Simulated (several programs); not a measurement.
**Many methods on one cell: B₄SbP₃ (ordering on zincblende)**

B₄SbP₃, ordered on the zincblende lattice (I-42m) with 8 atoms a cell, relaxed with r2SCAN in the unnamed code, was computed with several methods. It is tetragonal, I-42m (No. 121); conventional cell a = 4.712 Å, c = 9.393 Å, 13.03 Å³ an atom. P is surrounded by 4 B at 2.00 Å; B is surrounded by 3 P at 1.96–2.00 Å and 1 Sb at 2.21 Å; P is surrounded by 4 B at 1.96 Å; Sb is surrounded by 4 B at 2.21 Å. Note: simulated data, non-magnetic, for a generated structure that need not be the stable one.

```yaml
crystal:
  lattice:
    - [-2.35596, 2.35596, 4.69651]
    - [2.35596, -2.35596, 4.69651]
    - [2.35596, 2.35596, -4.69651]
  atoms:
    - { symbol: P, position: [0.25000, 0.75000, 0.50000] }
    - { symbol: B, position: [0.85973, 0.40606, 0.00000] }
    - { symbol: P, position: [0.50000, 0.50000, 0.00000] }
    - { symbol: B, position: [0.14027, 0.14027, 0.54633] }
    - { symbol: P, position: [0.75000, 0.25000, 0.50000] }
    - { symbol: B, position: [0.40606, 0.85973, 0.00000] }
    - { symbol: Sb, position: [0.00000, 0.00000, 0.00000] }
    - { symbol: B, position: [0.59394, 0.59394, 0.45367] }
```

Gaps and times are for a single point on this cell; volume and bulk modulus come from each method's own relaxation or energy curve at fixed shape, which is too stiff where a cell has free coordinates or axes. Times are rough, from shared hosts (Arm Neoverse N1; Arm Neoverse V1). A double dagger marks a value from a curve with shape and coordinates held. PM7 (MOPAC): levels, charges or heat of formation failed a check of plausibility, so no values are given. PM6 (MOPAC), PM7 (MOPAC), GFN1-xTB (tblite), GFN2-xTB (tblite) treat a cluster of cells at its zone centre, which samples few k points: where these miss a band edge, the gap comes out too large for that reason alone. Gaps from k meshes are read at a limited set of points (mesh, symmetry points, PBE's band edges), so each method's own least gap may be somewhat smaller. xTB and the PM methods were fitted mostly to molecules, and can miss a solid's gap by electronvolts. Minimal bases can be far off for gaps. GLLB-SC's gap includes the derivative discontinuity. d marks a direct gap, i an indirect one (no mark: not told apart), a dash a value that wasn't computed or didn't pass its checks.

```csv
method,kind,gap (eV),own volume (Å³/atom),bulk modulus (GPa),atoms computed,processor time
"light PBE (260 eV, its own mesh)",light plane-wave,0.98 i,–,–,8,3.8 s
GFN1-xTB (tblite),tight binding,1.58,13.02‡,154‡,cluster,–
GFN2-xTB (tblite),tight binding,1.53,13.23‡,134‡,cluster,–
PM6 (MOPAC),semi-empirical,6.41,–,–,cluster,–
PM7 (MOPAC),semi-empirical,–,–,–,cluster,–
PBE,semilocal,1.00 i,13.14,143‡,8,–
PBE/SZV (CP2K),small basis,3.24 i,14.10‡,138‡,8,–
r2SCAN,semilocal,1.15 i,13.03,150‡,8,–
PBE/DZVP (CP2K),small basis,1.05 i,13.21‡,142‡,8,–
GLLB-SC (GPAW),model potential,1.48,–,–,8,–
PBE+SOC,semilocal,0.95 i,–,–,8,–
HSE06,hybrid,1.66 i,–,–,8,–
PBE0,hybrid,2.33 i,–,–,8,–
```

Against HSE06 (1.66 eV) the nearest gap at the points sampled is that of GFN1-xTB (tblite) (-0.08 eV) and the farthest that of PM6 (MOPAC) (+4.76 eV). HSE06 is only a yardstick of convenience, and nearness to it can be luck.

Volumes against r2SCAN's: PBE +0.9 %.

Only the rows marked +SOC include spin-orbit coupling.
